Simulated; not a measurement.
# ThN (zincblende): from the first guess to the electronic structure, part 2 of 2

Aim: bring ThN (zincblende) to zero pressure, then compute its bands, density of states and charges. The cell was built by placing the elements on the sites of a structure type; the runs don't test whether it is the stable form.

DFT LDA, scalar-relativistic, plane waves, PAW. Earlier steps stand in the parts before.

### 11 Pressure against volume so far

```csv
step,level,mesh,relaxed,volume (Å³/atom),pressure (GPa)
2,LDA,6×6×6,nothing,26.194,-20.21
3,LDA,6×6×6,nothing,24.884,-17.66
4,LDA,6×6×6,nothing,23.640,-14.45
5,LDA,6×6×6,nothing,22.458,-10.41
6,LDA,6×6×6,nothing,21.335,-5.36
7,LDA,6×6×6,nothing,20.418,-0.18
8,LDA,10×10×10,nothing,20.418,-0.34
9,LDA,10×10×10,nothing,20.336,0.16
10,LDA,10×10×10,nothing,20.363,0.00
```

How the cell compares, before and after:

| cell as typed | before | after | change |
| --- | --- | --- | --- |
| a (Å) | 4.200 | 3.862 | -8.1 % |
| b (Å) | 4.200 | 3.862 | -8.1 % |
| c (Å) | 4.200 | 3.862 | -8.1 % |
| volume (Å³/atom) | 26.194 | 20.363 | -22.3 % |
| shortest distance (Å) | 2.572 | 2.365 | -8.1 % |
| space group | F-43m | F-43m | same |

### 12 A single point with the electronic structure

The input, input.yaml:

```yaml
crystal:
  lattice:
    - [0.0, 2.7307207401, 2.7307207401]
    - [2.7307207401, 0.0, 2.7307207401]
    - [2.7307207401, 2.7307207401, 0.0]
  atoms:
    - { symbol: Th, position: [0.0, 0.0, 0.0] }
    - { symbol: "N", position: [0.25, 0.25, 0.25] }
basis:
  ecutwfc: 420
  ecutrho_ratio: 4
kpoints:
  mp_grid: { grid: [10, 10, 10] }
  band_path:
    path:
      - [[0.0, 0.0, 0.0], [-0.5, -0.5, 0.0], [-0.375, -0.375, 0.25]]
      - [[-0.375, 0.0, 0.375], [0.0, 0.0, 0.0], [0.0, 0.0, 0.5], [-0.5, -0.25, 0.25], [-0.5, -0.5, 0.0]]
    npoints: 14
hamiltonian:
  xc: lda
scf:
  occupations: { method: gaussian, width: 0.05 }
  n_extra_bands: 12
output:
  forces: true
  stress: true
  eigenvalues: true
  populations: true
  hubbard: { sites: [{ species: Th, l: f }] }
  dos: { projected: true, de: 0.02, nscf_kmesh: { grid: [15, 15, 15] } }
  bader: false
  write_density: true
  write_potential: true
  elf: true
  volumetric_format: npy
```

Launch:

```console
$ dft run input.yaml --threads 4 --pin off --max-ram 4096MiB --backend cpu --events-out ev --progress --plain --runs-dir out
```

What it wrote:

```text
Warning: RAYON_NUM_THREADS=4 ignored (pool sized by the plan → 4); use --threads N
Th: projections on atomic orbitals take those of the free atom [Xe 4f14 5d10] 5f0 6s2 6p6 6d2 7s2, of charge +0.00 (hamiltonian.pseudopotentials.projection_atoms); the dataset's partial waves leave at most 9.8e-5 of an orbital's norm unspanned inside its sphere
scf.n_extra_bands = 12 over 9 filled bands (N_el = 17.0): the run solves 21 bands
Engine: dft, aarch64-unknown-linux-gnu
Pseudopotentials: kind: paw
Pseudopotential: Th, paw, valence charge 12, recommended cutoff 420 eV (normal), Th.paw
Pseudopotential: N, paw, valence charge 5, recommended cutoff 420 eV (normal), N.paw
Functional definition: SPW92
  exchange = slater_x
  correlation = pw_c
Crystal: 2 atoms, lattice volume = 40.725 Å³
Basis set: ecut = 420 eV, 821 PW (Γ)
Bands: 21, of which v1, the nominal top of the filled ones, is band 9 counted from 1 (8 counted from 0)
Symmetry: 24 space group operations
Space group: F-43m (ITA 216), of the structure as read, at distance tolerance 3.4e-5 Å
k-points: 47 of 1000 (time reversal used)
Non-local potential: Th, projectors of the file, l = 0: 3, l = 1: 2, l = 2: 2, l = 3: 3
Non-local potential: N, projectors of the file, l = 0: 2, l = 1: 2, l = 2: 1
PAW form: soft (Blöchl's): semilocal exchange-correlation on the pseudo side does not see the compensation charge
PAW frozen core: Th, regenerated for the run's functional, and the local potential with it (the file was generated under x = pbe(κ = 0.804, μ = 0.2195149727645171), c = pbe(β = 0.06672455060314922))
PAW frozen core: N, regenerated for the run's functional, and the local potential with it (the file was generated under x = pbe(κ = 0.804, μ = 0.2195149727645171), c = pbe(β = 0.06672455060314922))
PAW one-centre angular grid: Th, 590 points (default); XC on 64 Gauss nodes
PAW one-centre angular grid: N, 110 points (default); XC on 64 Gauss nodes
Initial density: superposition of atomic densities (neutral atoms: chi_scale 0, normalization atom), corrected by the library's trained network
Initial wavefunctions: pseudopotential atomic-orbital guess
Functional: x = slater, c = lda
SCF iter   1: F=—  HF=-13248.789252 eV  |F-HF|=—  |Δ(HF+E_count)|=         —  Δρ=1.22e-2  dr2=8.20e-2  ethr=1.77e-3  ⟨swp⟩=5.6  Hψ=4482  notcnv=0  defer=99
preconditioner: auto → Kerker (q_TF=auto, 2.359 Å⁻¹)  [metal: Δε(μ)=0.008 eV  Ē_g=14.372 eV  σ=0.050 eV  W_gap=0.09  n_scr=14 (ndim 8)  ℏωp=22.5 eV  f_vac=0.000  D(μ)=5.53/eV (n_scr^D=64)]
SCF iter   2: F=—  HF=-13248.779043 eV  |F-HF|=—  |Δ(HF+E_count)|=   1.02e-2  Δρ=6.62e-3  dr2=2.64e-2  ethr=4.82e-4  ⟨swp⟩=2.0  Hψ=1672  notcnv=0  defer=138
SCF iter   3: F=—  HF=-13248.772885 eV  |F-HF|=—  |Δ(HF+E_count)|=   6.16e-3  Δρ=1.06e-3  dr2=7.70e-4  ethr=1.55e-4  ⟨swp⟩=2.1  Hψ=1418  notcnv=0  defer=147
SCF iter   4: F=—  HF=-13248.772638 eV  |F-HF|=—  |Δ(HF+E_count)|=   2.47e-4  Δρ=2.49e-4  dr2=3.05e-5  ethr=4.53e-6  ⟨swp⟩=2.4  Hψ=1187  notcnv=0  defer=147
SCF iter   5: F=—  HF=-13248.772635 eV  |F-HF|=—  |Δ(HF+E_count)|=   3.51e-6  Δρ=4.97e-5  dr2=1.64e-6  ethr=1.79e-7  ⟨swp⟩=1.4  Hψ=968  notcnv=0  defer=147
SCF iter   6: F=—  HF=-13248.772635 eV  |F-HF|=—  |Δ(HF+E_count)|=   1.10e-7  Δρ=1.23e-5  dr2=1.04e-7  ethr=9.62e-9  ⟨swp⟩=1.6  Hψ=874  notcnv=0  defer=147
SCF iter   7: F=-13248.772635 eV  HF=-13248.772635 eV  |F-HF|=1.78e-9  |Δ(HF+E_count)|=  1.98e-10  Δρ=3.07e-6  dr2=5.88e-9  ethr=5.88e-10  ⟨swp⟩=12.9  Hψ=5036  notcnv=0
SCF 1 converged in 7 iterations: F = -13248.772635 eV  dr2 = 5.88e-9
NSCF: frozen V_eff on 86 k-points
NSCF: frozen V_eff on 120 k-points
SCF converged after 7 iterations
Free energy (F): -13248.772635 eV
Harris-Foulkes:  -13248.772635 eV  (|F-HF|=1.78e-9)
Internal energy: -13248.765868 eV  (E = F + TS)
E sigma→0 (E₀):  -13248.769251 eV
Entropy (-TS):   -0.006767 eV (-3.383 meV/atom)
Fermi energy:    13.949814 eV
--- Per-component energies (eV) ---
  E_band       = 1.988219
  E_kinetic    = 358.583217
  E_local      = -588.033391  (includes V_loc(G=0)·N_el)
  E_nonlocal   = 211.025252
  E_hartree    = 172.813729
  E_xc         = -446.209287
  E_vxc        = -255.453425  (∫ρ·V_xc dr)
  E_paw        = -11808.928827  (= ΣΔE_a)
  E_vpaw       = -69.759915  (= ΣTr[D̂ρ^β])
  E_aug_tail   = 0.000087  (compensation charges beyond the density's cutoff)
  E_ewald      = -1148.337571
  E_core_change = 0.320923  (= ΣΔE_core)
  E_smearing   = -0.006767  (= −TS)
  E_closure    = -0.000000  (closes the sum)
  Σ components = -13248.772635   (vs F -13248.772635, Δ=0.00e0)
--- Forces (eV/Å), atoms counted from 1 ---
  atom   1  Th     0.00000000     0.00000000     0.00000000
  atom   2  N     -0.00000000     0.00000000     0.00000000
  max |Σ_I F_I| component: 3.98e-16 eV/Å
--- Stress (GPa, compression-positive) ---
        0.000443       0.000000      -0.000000
        0.000000       0.000443       0.000000
       -0.000000       0.000000       0.000443
  P = ⅓ Tr σ = 0.0004 GPa (0.004 kbar)
--- Band table (eV; the first three rows and the last of 47) ---
  k-point 0: bands = ["-25.4945", "-2.9494", "-2.9494", "-2.9494", "-0.4763", "9.0931", "9.0931", "9.0931", "11.8737", "15.7262", "15.7262", "15.7262", "17.1425", "17.1425", "17.2209", "17.2209", "17.2209", "18.5105", "21.8895", "21.8895", "21.8895"]
  k-point 1: bands = ["-25.4838", "-3.3315", "-2.9750", "-2.9750", "-0.1352", "9.0377", "9.1726", "9.1726", "12.2833", "15.6392", "15.6392", "15.6596", "16.9255", "16.9255", "17.2251", "17.5076", "17.5076", "18.5845", "21.6076", "22.0029", "22.0029"]
  k-point 2: bands = ["-25.4555", "-4.0535", "-3.0408", "-3.0408", "0.4477", "9.1491", "9.3711", "9.3711", "13.0937", "15.4807", "15.4807", "15.5684", "16.8147", "16.8147", "17.2360", "17.7861", "17.7861", "18.8076", "20.9402", "22.1517", "22.1517"]
  k-point 46: bands = ["-25.3421", "-5.2328", "-3.9335", "-3.6371", "2.0864", "9.3022", "10.4368", "11.0661", "14.1892", "14.8455", "15.8781", "16.0692", "16.6491", "16.9727", "17.3253", "17.3480", "17.8931", "19.1768", "21.1980", "22.4167", "24.2958"]
--- Löwdin populations: 2 sites ---
  site symbol       q [e]
     0     Th     11.4879
     1      N      5.4659
  spilling = 0.002718 (of n_electrons = 17.000000)
--- Occupation matrices: 1 shell (Löwdin-built; ε = 2.00e-2, provisional) ---
  Th0 f_5F: site group Td (-43m)
  Th0 f_5F -      Tr n = 0.3672  λ = 0.039 0.039 0.039 0.041 0.041 0.041 0.129  [6× z3 0.17 (T1 0.50) T1(0.50) | xyz 1.00 (A1 1.00) A1(1.00)]
  Tr n, λ and their labels are of the run-group-symmetrised matrices; stabiliser: 48 of 48 elements of G0×{1,Θ} (closed), max defect 2.9e-16 at τ = 4.2e-3
```

Run time: 7.1 s. Hardware: 4 threads of Arm Neoverse N1, shared host; peak memory 0.36 GiB.

Read off: volume 20.363 Å³/atom, pressure 0.00 GPa, a metal on this mesh.

Band energies at the corners of the path (eV from the Fermi level), the three nearest on each side:

```csv
point,filled,empty
Γ,-4.86 -4.86 -2.08,1.78 1.78 1.78
X,-5.67 -2.45 -2.45,0.05 0.83 2.04
U,-3.02 -2.98 -0.17,1.14 1.78 2.26
K,-3.02 -2.98 -0.17,1.14 1.78 2.26
L,-4.15 -3.06 -0.19,1.41 1.59 1.59
W,-4.36 -3.81 -2.93,0.26 0.90 1.92
```

Bands that cross the Fermi level on the path (counted from 0), with the number of crossings: 8: 5.

The density of states, summed over windows 1 eV wide (Fermi level at zero):

```csv
from,to,total,Th 5f,Th 6d,N 2p
-7,-6,0.00,0.00,0.00,0.00
-6,-5,0.52,0.02,0.17,0.26
-5,-4,2.18,0.12,0.60,1.26
-4,-3,2.61,0.16,0.62,1.61
-3,-2,0.69,0.07,0.11,0.47
-2,-1,0.05,0.02,0.00,0.00
-1,0,0.69,0.22,0.22,0.05
0,1,2.03,0.58,1.01,0.19
1,2,3.31,2.09,0.93,0.15
2,3,4.56,4.17,0.28,0.03
3,4,5.57,4.53,0.75,0.20
4,5,2.11,0.84,1.01,0.15
5,6,1.68,0.62,0.59,0.25
```

How the shells are filled (orbitals counted by the eigenvalues of the occupation matrices):

```csv
shell,channel,electrons,over 0.8,0.2 to 0.8,under 0.2
Th 5f (atom 1),each spin,0.37,0,0,7
```

Axes a, b and c in the maps are those of this run's conventional cell (a, b, c = 5.461, 5.461, 5.461 Å).

Density in a lattice plane of the grid's cell (edges 5.46 and 5.46 Å, at 0.000 of the third edge), which holds Th.

Ten even steps from '0' (0.04 e/Å³) to '9' (1.55 e/Å³):
```
568962100000000000126986
999742000000000000024799
986421000000000000012468
432110000000000000001123
110000000001110000000001
000000001123432110000000
000000012468986421000000
000000024799999742000000
000000126986568962100000
000000137974347973100000
000000126986568962100000
000000024799999742000000
000000012468986421000000
000000001123432110000000
110000000001110000000001
432110000000000000001123
986421000000000000012468
999742000000000000024799
568962100000000000126986
347973100000000000137974
```
Columns run along the first of these edges and rows up along the second, over one cell in 24 and 20 even steps from the bottom left corner. Atoms in the plane (fractional): Th at (0.00, 0.00), Th at (0.50, 0.50).

ELF in the same plane.

Ten even steps from ' ' (0.03) to '@' (0.84):
```
  ..++@@@@++..                      ..++@@@@++..
####%%%%##--..    ..          ....  ..--##@@%%##
@@@@%%**--..........          ..........--**%%@@
##**++--......::....          ....::......--++**
::..........::..........::..........::..........
      ....::......--++**##**++--......::....    
      ..........--**%%@@@@@@%%**--..........    
      ....  ..--##%%%%######%%@@##--..  ....    
            ..++@@@@++..  ..++@@@@++..          
            ::**@@@@==      ==@@@@**::          
            ..++@@@@++..  ..++@@@@++..          
      ....  ..--##@@%%######%%%%##--..    ..    
      ..........--**%%@@@@@@%%**--..........    
      ....::......--++**##**++--......::....    
::..........::..........::..........::..........
##**++--......::....          ....::......--++**
@@@@%%**--..........          ..........--**%%@@
####%%@@##--..  ....          ....  ..--##%%%%##
  ..++@@@@++..                      ..++@@@@++..
    ==@@@@**::                      ::**@@@@==  
```
Columns run along the first of these edges and rows up along the second, over one cell in 24 and 20 even steps from the bottom left corner. Atoms in the plane (fractional): Th at (0.00, 0.00), Th at (0.50, 0.50).

Both are smooth fields of the valence electrons: close to the nuclei they are not physical.

Maxima of ELF outside the ion cores: 0.83 in the shell around N, 0.7 Å from N; 0.66 between the atoms, 2.4 Å from Th.

ELF in the plane through atom 1 (Th) and two of its nearest N neighbours, 7.2 Å on a side, that atom in the middle and its first bond to the right.

Values, 10 rows by 13 columns:
```
0.48 0.20 0.09 0.11 0.33 0.27 0.14 0.19 0.20 0.12 0.56 0.83 0.82
0.72 0.67 0.72 0.32 0.81 0.81 0.66 0.21 0.09 0.08 0.07 0.13 0.28
0.49 0.06 0.75 0.38 0.70 0.48 0.80 0.34 0.09 0.09 0.09 0.19 0.48
0.61 0.77 0.43 0.16 0.42 0.35 0.32 0.21 0.09 0.42 0.49 0.22 0.14
0.10 0.25 0.45 0.27 0.44 0.73 0.23 0.75 0.31 0.80 0.65 0.79 0.40
0.11 0.26 0.49 0.28 0.47 0.78 0.25 0.73 0.31 0.78 0.65 0.79 0.36
0.55 0.20 0.12 0.11 0.07 0.23 0.55 0.42 0.13 0.20 0.28 0.52 0.56
0.63 0.71 0.23 0.09 0.08 0.10 0.25 0.53 0.41 0.39 0.83 0.06 0.45
0.79 0.44 0.11 0.08 0.15 0.13 0.16 0.35 0.31 0.23 0.78 0.70 0.80
0.63 0.77 0.54 0.22 0.74 0.76 0.43 0.14 0.10 0.07 0.09 0.27 0.33
```
Atoms in the plane (Å from the middle): Th (-3.2, 2.2), N (-0.8, 2.2), Th (0.0, 0.0), N (2.4, 0.0), Th (3.2, -2.2).

### 13 What came out

What follows sums up all 2 parts. Changes of volume or cell count from the first structure of part 1.

| quantity | value |
| --- | --- |
| space group | F-43m (No. 216) |
| conventional cell | a = 5.461 Å, b = 5.461 Å, c = 5.461 Å, α = 90.00°, β = 90.00°, γ = 90.00° |
| volume | 20.363 Å³/atom |
| pressure | 0.00 GPa |
| gap | none (metal) |
| states at the Fermi level | about 1.7 (mean within 0.5 eV; 5.7 at the level itself) per eV per cell |
| highest ELF outside the cores | 0.83, about 0.7 Å from N |

In words: From the first run shown, the volume went from 26.19 to 20.36 Å³/atom (-22.3 %) in 9 runs, where the pressure is zero within 0.01 GPa. It comes out metallic; the largest share of the states at the Fermi level is Th 6d (52 % of the projected weight, then Th 5f with 26 %). Spin–orbit coupling is left out, though the cell holds Th; in elements this heavy it can shift levels and gaps by tenths of an eV. Spin polarisation wasn't allowed in this run.
